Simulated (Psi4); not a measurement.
**CH4FGeN (SMILES [H]/N=[C](/F)[GeH3]), step by step**

We compute a structure relaxation (singlet CH4FGeN, PBE0/def2-TZVPD), then the energy (doublet CH4FGeN+, UPBE0/def2-TZVPD), then a structure relaxation (doublet CH4FGeN+, UPBE0/def2-TZVPD), then a single-point energy (doublet CH4FGeN−, UPBE0/def2-TZVPD) of CH4FGeN. 

Program for the calculation: Psi4 1.11.

## 1. The system as given

CH4FGeN has 8 atoms, charge 0, and is taken as a singlet. SMILES: `[H]/N=[C](/F)[GeH3]`. Geometry: relaxed at PBE0-D4/def2-TZVP. The run starts from this shape.

Bond lengths: N1–C2 1.246 Å, C2–F3 1.346 Å, C2–Ge4 1.978 Å, N1–H5 1.016 Å, Ge4–H6 1.532 Å, Ge4–H7 1.534 Å, Ge4–H8 1.532 Å. Angles: N1–C2–F3 117.4°, N1–C2–Ge4 131.1°, F3–C2–Ge4 111.5°, C2–N1–H5 111.2°, C2–Ge4–H6 108.9°, C2–Ge4–H7 106.6°, C2–Ge4–H8 108.9°, H6–Ge4–H7 111.0°, H6–Ge4–H8 110.4°, H7–Ge4–H8 111.0°.

## 2. A structure relaxation at PBE0/def2-TZVPD (density fitting) (run 1)

ch4fgen.in

```
memory 1.6 GB

molecule mol {
  0 1
  N      3.58273176     0.42008612    -0.65856955
  C      1.71606029     0.05158952     0.72867839
  F      2.14937449    -0.24018419     3.21706975
  Ge    -1.92733167    -0.19615357    -0.06708528
  H      3.05606509     0.61491688    -2.49424951
  H     -3.33763428     1.90276523     1.34227247
  H     -2.17261813     0.13530439    -2.93644543
  H     -2.89260378    -2.79603877     0.76288244
  units au
  symmetry c1
}


energy_value = opt("pbe0/def2-TZVPD")
```

Command:

```console
psi4 ch4fgen.in ch4fgen.out -n 1
```

ch4fgen.out:

```text
Psi4 1.11 release

gradient() will perform analytic gradient computation.

   => Loading Basis Set <=

    Name: DEF2-TZVPD
    Role: ORBITAL
    Keyword: BASIS

         ---------------------------------------------------------
                                   SCF
                              RKS Reference
                        1 Threads,   1525 MiB Core
         ---------------------------------------------------------

  ==> Geometry <==

    Molecular point group: c1
    Full point group: C1

    Geometry (in Bohr), charge = 0, multiplicity = 1:

       Center              X                  Y                   Z               Mass
    ------------   -----------------  -----------------  -----------------  -----------------
         N            3.877659989973     0.523422522456    -1.084182091111    14.003074004430
         C            2.010988519973     0.154925922456     0.303065848889    12.000000000000
         F            2.444302719973    -0.136847787544     2.791457208889    18.998403162730
[... 4 lines of this table left out ...]
         H           -2.597675550027    -2.692702367544     0.337269898889     1.007825032230

  Running in c1 symmetry.

  Rotational constants: A =      0.33331  B =      0.09220  C =      0.07425 [cm^-1]
  Rotational constants: A =   9992.37430  B =   2764.16750  C =   2226.07390 [MHz]
  Nuclear repulsion =  257.992180007590889

  Charge       = 0
  Multiplicity = 1
  Electrons    = 58
  Nalpha       = 29
  Nbeta        = 29

  ==> Algorithm <==

  SCF Algorithm Type is DF.
  DIIS enabled.
  MOM disabled.
  Fractional occupation disabled.
  Guess Type is SAD.
  Energy threshold   = 1.00e-08
  Density threshold  = 1.00e-08
  Integral threshold = 1.00e-12

  ==> Primary Basis <==

  Basis Set: DEF2-TZVPD
    Blend: DEF2-TZVPD
    Number of shells: 78
    Number of basis functions: 204
    Number of Cartesian functions: 230
    Spherical Harmonics?: true
    Max angular momentum: 3

  ==> DFT Potential <==

   => LibXC <=

    Version 7.1.2

   => Composite Functional: PBE0 <=

    PBE0 Hyb-GGA Exchange-Correlation Functional

    Deriv               =              1
    GGA                 =           TRUE
    Meta                =          FALSE

    Exchange Hybrid     =           TRUE
    MP2 Hybrid          =          FALSE

   => Exchange Functionals <=

    0.7500   Perdew, Burke & Ernzerhof

   => Exact (HF) Exchange <=

    0.2500               HF

   => Correlation Functionals <=

    1.0000   Perdew, Burke & Ernzerhof

   => LibXC Density Thresholds  <==

    XC_HYB_GGA_XC_PBEH:  1.00E-15

   => Molecular Quadrature <=

    Radial Scheme          =       TREUTLER
    Pruning Scheme         =           NONE
    Nuclear Scheme         =       TREUTLER

    Blocking Scheme        =         OCTREE
    BS radius alpha        =              1
    Pruning alpha          =              1
    Radial Points          =             75
    Spherical Points       =            302
    Total Points           =         174302
    Total Blocks           =           1361
    Max Points             =            256
    Max Functions          =            198
    Weights Tolerance      =       1.00E-15

   => Loading Basis Set <=

    Name: (DEF2-TZVPD AUX)
    Role: JKFIT
    Keyword: DF_BASIS_SCF

  ==> Integral Setup <==

  DFHelper Memory: AOs need 0.185 GiB; user supplied 0.314 GiB.
  SCF_SUBTYPE=INCORE selected. In-core MEM_DF algorithm will be used.
  Using in-core AOs.

  ==> MemDFJK: Density-Fitted J/K Matrices <==

    J tasked:                   Yes
    K tasked:                   Yes
    wK tasked:                   No
    Memory [MiB]:               321
    Algorithm:                 Core
    Schwarz Cutoff:           1E-12
    Mask sparsity (%):       1.9608
    Fitting Condition:        1E-10

   => Auxiliary Basis Set <=

  Basis Set: (DEF2-TZVPD AUX)
    Blend: DEF2-UNIVERSAL-JKFIT
    Number of shells: 159
    Number of basis functions: 567
    Number of Cartesian functions: 726
    Spherical Harmonics?: true
    Max angular momentum: 5

  Cached 100.0% of DFT collocation blocks in 0.803 [GiB].

  Minimum eigenvalue in the overlap matrix is 6.9379932878E-05.
  Reciprocal condition number of the overlap matrix is 6.9273598428E-06.
    Using symmetric orthogonalization.

  ==> Pre-Iterations <==

  SCF Guess: Superposition of Atomic Densities via on-the-fly atomic UHF (no occupation information).

   -------------------------
    Irrep   Nso     Nmo
   -------------------------
     A        204     204
   -------------------------
    Total     204     204
   -------------------------

  ==> Iterations <==

                           Total Energy        Delta E     RMS |[F,P]|

   @DF-RKS iter SAD: -2268.22581793690597   -2.26823e+03   0.00000e+00
[... 1 line left out ...]
   @DF-RKS iter   2: -2263.09117427942419    6.77351e+00   3.86220e-02 DIIS/ADIIS
[... 1 line left out ...]
   @DF-RKS iter   4: -2271.61960410879419   -4.24702e-02   2.11651e-03 DIIS/ADIIS
[... 1 line left out ...]
   @DF-RKS iter   6: -2271.69417031241983   -1.12089e-03   1.72872e-04 DIIS/ADIIS
[... 1 line left out ...]
   @DF-RKS iter   8: -2271.69463243504833   -9.77851e-06   6.60010e-06 DIIS
[... 1 line left out ...]
   @DF-RKS iter  10: -2271.69463309563480   -5.68070e-09   1.49356e-07 DIIS
[... 1 line left out ...]
   @DF-RKS iter  12: -2271.69463309614457   -1.27329e-11   7.67392e-09 DIIS
[... 27 lines left out ...]
    Final Occupation by Irrep:
[... 9 lines left out ...]
    Nuclear Repulsion Energy =            257.9921800075908891
[... 1 line left out ...]
    Two-Electron Energy =                1223.5752104931380018
[... 1 line left out ...]
    Empirical Dispersion Energy =           0.0000000000000000
[... 1 line left out ...]
    Total Energy =                      -2271.6946330961445710
[... 15 lines left out ...]
 Dipole Y            :         -0.6741578            0.6620271           -0.0121307
[... 74 lines left out ...]
    Weights Tolerance      =       1.00E-15
[... 49 lines left out ...]
	Measures of convergence in internal coordinates in au.
[... 6 lines left out ...]
	  Convergence Criteria     1.00e-06 *    3.00e-04 *             o    1.20e-03 *             o~
[... 131 lines left out ...]
                           Total Energy        Delta E     RMS |[F,P]|
[... 2 lines left out ...]
   @DF-RKS iter   1: -2271.69463545162216   -1.57511e-03   6.40237e-06 DIIS
[... 1 line left out ...]
   @DF-RKS iter   3: -2271.69463636797718   -1.33348e-06   1.89082e-06 DIIS
[... 1 line left out ...]
   @DF-RKS iter   5: -2271.69463643236031   -8.32642e-09   1.20317e-07 DIIS
[... 1 line left out ...]
   @DF-RKS iter   7: -2271.69463643259041   -5.13865e-11   1.17435e-08 DIIS
[... 1 line left out ...]
  Energy and wave function converged.
[... 12 lines left out ...]
  @DF-RKS Final Energy: -2271.69463643258723
[... 4 lines left out ...]
    One-Electron Energy =               -3675.2321246663514103
[... 1 line left out ...]
    DFT Exchange-Correlation Energy =     -77.6936461561003853
[... 1 line left out ...]
    VV10 Nonlocal Energy =                  0.0000000000000000
[... 15 lines left out ...]
 Dipole X            :         -5.8163391            4.8157497           -1.0005894
[... 1 line left out ...]
 Dipole Z            :          0.8021129           -1.4410254           -0.6389125
[... 90 lines left out ...]
	                                 ==> Convergence Check <==
[... 6 lines left out ...]
	   Step    Total Energy     Delta E     Max Force     RMS Force      Max Disp      RMS Disp
[... 71 lines left out ...]
    Weights Tolerance      =       1.00E-15
[... 21 lines left out ...]
   @DF-RKS iter   0: -2271.69436093915328   -2.27169e+03   2.43011e-05
[... 1 line left out ...]
   @DF-RKS iter   2: -2271.69463666852243    9.69831e-08   4.04084e-06 DIIS
[... 1 line left out ...]
   @DF-RKS iter   4: -2271.69463693358966   -7.06041e-09   3.07070e-07 DIIS
[... 1 line left out ...]
   @DF-RKS iter   6: -2271.69463693527996   -8.82210e-11   3.22303e-08 DIIS
[... 1 line left out ...]
  Energy and wave function converged.
[... 17 lines left out ...]
    Virtual:

      30A     -0.024972    31A     -0.004782    32A      0.009391
      33A      0.028982    34A      0.041280    35A      0.051712
      36A      0.060440    37A      0.075906    38A      0.084959
[... 54 lines of this table left out ...]
     201A      9.311575   202A     22.988522   203A     32.373778
     204A     57.515298

    Final Occupation by Irrep:
              A
    DOCC [    29 ]
    NA   [    29 ]
    NB   [    29 ]

  @DF-RKS Final Energy: -2271.69463693529451

   => Energetics <=

    Nuclear Repulsion Energy =            257.8167014960355914
    One-Electron Energy =               -3675.2200789271005306
    Two-Electron Energy =                1223.4023621264987014
    DFT Exchange-Correlation Energy =     -77.6936216307283019
    Empirical Dispersion Energy =           0.0000000000000000
    VV10 Nonlocal Energy =                  0.0000000000000000
    Total Energy =                      -2271.6946369352945112

Computation Completed

Properties will be evaluated at   0.000000,   0.000000,   0.000000 [a0]

Properties computed using the SCF density matrix

 Multipole Moments:

 ------------------------------------------------------------------------------------
     Multipole            Electronic (a.u.)      Nuclear  (a.u.)        Total (a.u.)
 ------------------------------------------------------------------------------------

 L = 1.  Multiply by 2.5417464519 to convert [e a0] to [Debye]
 Dipole X            :         -5.8208080            4.8194101           -1.0013979
 Dipole Y            :         -0.6684694            0.6540033           -0.0144661
 Dipole Z            :          0.7997207           -1.4402400           -0.6405193
 Magnitude           :                                                    1.1888112

 ------------------------------------------------------------------------------------

	total time  =         12 seconds =       0.20 minutes

         ------------------------------------------------------------
                                   SCF GRAD
         ------------------------------------------------------------

  ==> Geometry <==

    Molecular point group: c1
    Full point group: C1

    Geometry (in Bohr), charge = 0, multiplicity = 1:

       Center              X                  Y                   Z               Mass
    ------------   -----------------  -----------------  -----------------  -----------------
         N            3.882383598660     0.516749008827    -1.083612334921    14.003074004430
         C            2.012291388088     0.155967032146     0.302061060802    12.000000000000
         F            2.446118553068    -0.124905669425     2.793801611858    18.998403162730
[... 4 lines of this table left out ...]
         H           -2.591634103532    -2.700066128506     0.329536947553     1.007825032230

  Nuclear repulsion =  257.816701496035591

   => Molecular Quadrature <=

    Radial Scheme          =       TREUTLER
    Pruning Scheme         =           NONE
    Nuclear Scheme         =       TREUTLER

    Blocking Scheme        =         OCTREE
    BS radius alpha        =              1
    Pruning alpha          =              1
    Radial Points          =             75
    Spherical Points       =            302
    Total Points           =         174301
    Total Blocks           =           1369
    Max Points             =            256
    Max Functions          =            198
    Weights Tolerance      =       1.00E-15

  -Total Gradient:
     Atom            X                  Y                   Z
    ------   -----------------  -----------------  -----------------
       1        0.000039862786     0.000035961839    -0.000111537772
       2       -0.000055472428     0.000002220700     0.000218570292
       3        0.000048749087    -0.000003520160    -0.000111822868
[... 4 lines of this table left out ...]
       8       -0.000015789940    -0.000001644013     0.000005048270

	total time  =          8 seconds =       0.13 minutes

    			-----------------------------------------

    			 OPTKING 3.0: for geometry optimizations

    			        with contributions from

    			-----------------------------------------

	                            ===> Fragment 1 <==

	 Z (Atomic Numbers)          Masses                          Geom
	       7.000000            14.003074          3.88238360  0.51674901 -1.08361233
	       6.000000            12.000000          2.01229139  0.15596703  0.30206106
	       9.000000            18.998403          2.44611855 -0.12490567  2.79380161
[... 4 lines of this table left out ...]
	       1.000000             1.007825         -2.59163410 -2.70006613  0.32953695

	 - Coordinate -           - BOHR/RAD -       - ANG/DEG -
	 R(1,2)           =         2.355313           1.246378
	 R(1,5)           =         1.919564           1.015789
	 R(2,3)           =         2.544772           1.346636
[... 21 lines of this table left out ...]
	 D(4,2,1,5)       =        -0.000462          -0.026471

	        --- Internal Coordinate Step in ANG or DEG, aJ/ANG or AJ/DEG ---
	-------------------------------------------------------------------------------
	           Coordinate      Previous         Force          Change          New
	           ----------      --------        ------          ------        ------
	               R(1,2)       1.24638       -0.00081       -0.00011       1.24627
	               R(1,5)       1.01579        0.00007       -0.00000       1.01579
	               R(2,3)       1.34664        0.00071        0.00028       1.34692
[... 21 lines of this table left out ...]
	           D(4,2,1,5)      -0.02647        0.00000        0.00027      -0.02620
	-------------------------------------------------------------------------------

	                                 ==> Convergence Check <==

	Measures of convergence in internal coordinates in au.

	Criteria marked as inactive (o), active & met (*), and active & unmet ( ).

	----------------------------------------------------------------------------------------------
	   Step    Total Energy     Delta E     Max Force     RMS Force      Max Disp      RMS Disp
	----------------------------------------------------------------------------------------------
	  Convergence Criteria     1.00e-06 *    3.00e-04 *             o    1.20e-03 *             o
	----------------------------------------------------------------------------------------------
	     3   -2271.69463694   -5.03e-07 *    1.06e-04 *    4.12e-05 o    3.78e-03      1.52e-03 o  ~
	----------------------------------------------------------------------------------------------

Next Geometry in Ang
	Fragment 1 (Ang)

	    N   2.0546742398   0.2724151003  -0.5733937517
	    C   1.0646050391   0.0824059000   0.1593060050
	    F   1.2931796620  -0.0633854113   1.4786557448
[... 4 lines of this table left out ...]
	    H  -1.3703399637  -1.4295041901   0.1730339634

    Final optimized geometry and variables:
    Molecular point group: c1
    Full point group: C1

    Geometry (in Bohr), charge = 0, multiplicity = 1:

    N            3.882383598660     0.516749008827    -1.083612334921
    C            2.012291388088     0.155967032146     0.302061060802
    F            2.446118553068    -0.124905669425     2.793801611858
[... 4 lines of this table left out ...]
    H           -2.591634103532    -2.700066128506     0.329536947553

    Psi4 run time: 0:01:10.49

[set-up sections that repeat, and orbital energies of the middle runs, are left out above]
```

The script printed:

```text
Optimizer: Optimization complete!
```

Wall time 72 s (1 thread of Intel Xeon Platinum 8259CL at 2.50GHz (Skylake/Cascade Lake), shared host); peak memory 1.3 GiB.

Steps, from the record of the run:

```
step  energy from the first frame kept (eV)  largest force (eV/Å)
   0                                 0.0000                0.0433
   1                                -0.0001                0.0249
   2                                -0.0001                0.0116
```

After the run. Bond lengths: N1–C2 1.246 Å, C2–F3 1.347 Å, C2–Ge4 1.979 Å, N1–H5 1.016 Å, Ge4–H6 1.532 Å, Ge4–H7 1.534 Å, Ge4–H8 1.532 Å. Angles: N1–C2–F3 117.2°, N1–C2–Ge4 131.2°, F3–C2–Ge4 111.5°, C2–N1–H5 111.3°, C2–Ge4–H6 108.8°, C2–Ge4–H7 106.6°, C2–Ge4–H8 108.8°, H6–Ge4–H7 111.0°, H6–Ge4–H8 110.5°, H7–Ge4–H8 111.0°.

## 3. The doublet cation: a single-point energy at UPBE0/def2-TZVPD (density fitting) (run 2)

input.in

```
memory 1.6 GB

molecule {
  1 2
  N
  C 1 r2
  F 2 r3 1 a3
  Ge 2 r4 1 a4 3 d4
  H 1 r5 2 a5 3 d5
  H 4 r6 2 a6 1 d6
  H 4 r7 6 a7 2 d7
  H 4 r8 6 a8 7 d8

  r2 = 1.246378
  r3 = 1.346636
  a3 = 117.23274
  r4 = 1.979433
  a4 = 131.23749
  d4 = -179.99597
  r5 = 1.01579
  a5 = 111.3406
  d5 = 179.96949
  r6 = 1.532152
  a6 = 108.7704
  d6 = -119.64246
  r7 = 1.5341
  a7 = 111.01537
  d7 = -116.97615
  r8 = 1.532118
  a8 = 110.50111
  d8 = -123.65725
  symmetry c1
}

set {
  basis     def2-TZVPD
  reference uks
}

result = energy("pbe0")
print_variables()
```

Command:

```console
psi4 input.in input.out -n 1
```

input.out, cut to the lines that bear on the results:

```text
[...]
  Running in c1 symmetry.
[...]
  Nuclear repulsion =  257.816655543364391
[...]
  Multiplicity = 2
[...]
  Nalpha       = 29
  Nbeta        = 28
[...]
    Number of basis functions: 204
[...]
   @DF-UKS iter   1: -2269.68787367831328   -1.46619e+00   1.53180e-02 ADIIS/DIIS
[...]
   @DF-UKS iter  12: -2271.31177739242230   -2.99969e-07   6.13498e-07 DIIS
[...]
   @S^2 Observed:                7.590898130E-01
[...]
  @DF-UKS Final Energy: -2271.31177739242230
   => Energetics <=
    Nuclear Repulsion Energy =            257.8166555433643907
    One-Electron Energy =               -3661.3436849763411374
    Two-Electron Energy =                1209.6462348146958448
    DFT Exchange-Correlation Energy =     -77.4309827741417536
    Empirical Dispersion Energy =           0.0000000000000000
    VV10 Nonlocal Energy =                  0.0000000000000000
    Total Energy =                      -2271.3117773924223002
[...]
```

Run time: 35 s. Hardware: 1 thread of Intel Xeon Platinum 8259CL at 2.50GHz (Skylake/Cascade Lake), shared host; peak memory 1.2 GiB.

(Continued in part 2 of 2.)
